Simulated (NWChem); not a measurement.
1-butanol (C4H10O); SMILES C(CCC)O

```xyz
15

C      0.3386    -2.5150     0.0000
C     -0.5083    -1.2379     0.0000
C      0.3387     0.0405     0.0000
C     -0.4993     1.3126     0.0000
O      0.3881     2.4258     0.0000
H      0.9855    -2.5606    -0.8847
H     -0.2909    -3.4122     0.0000
H      0.9855    -2.5606     0.8847
H     -1.1693    -1.2392     0.8786
H     -1.1693    -1.2392    -0.8786
H      0.9954     0.0577     0.8801
H      0.9954     0.0577    -0.8801
H     -1.1546     1.3270     0.8877
H     -1.1546     1.3270    -0.8877
H     -0.1460     3.2343     0.0000
```
Atoms are numbered in this order, from 1.

Results from NWChem. All runs use the structure optimised with B3LYP/6-31G* (spherical d). B3LYP is NWChem's, with the RPA form of VWN correlation. Vertical excitations in the gas phase; the lowest state need not have the same character in each row.

Problem. Order these by “lowest excitation, singlet (eV)”, lowest first: LRC-wPBEh/def2-SVP, TDA; PBE/def2-SVP, TDA; B3LYP/def2-SVP, TDA.

Solution. PBE/def2-SVP, TDA (6.74), B3LYP/def2-SVP, TDA (7.24), LRC-wPBEh/def2-SVP, TDA (7.60)
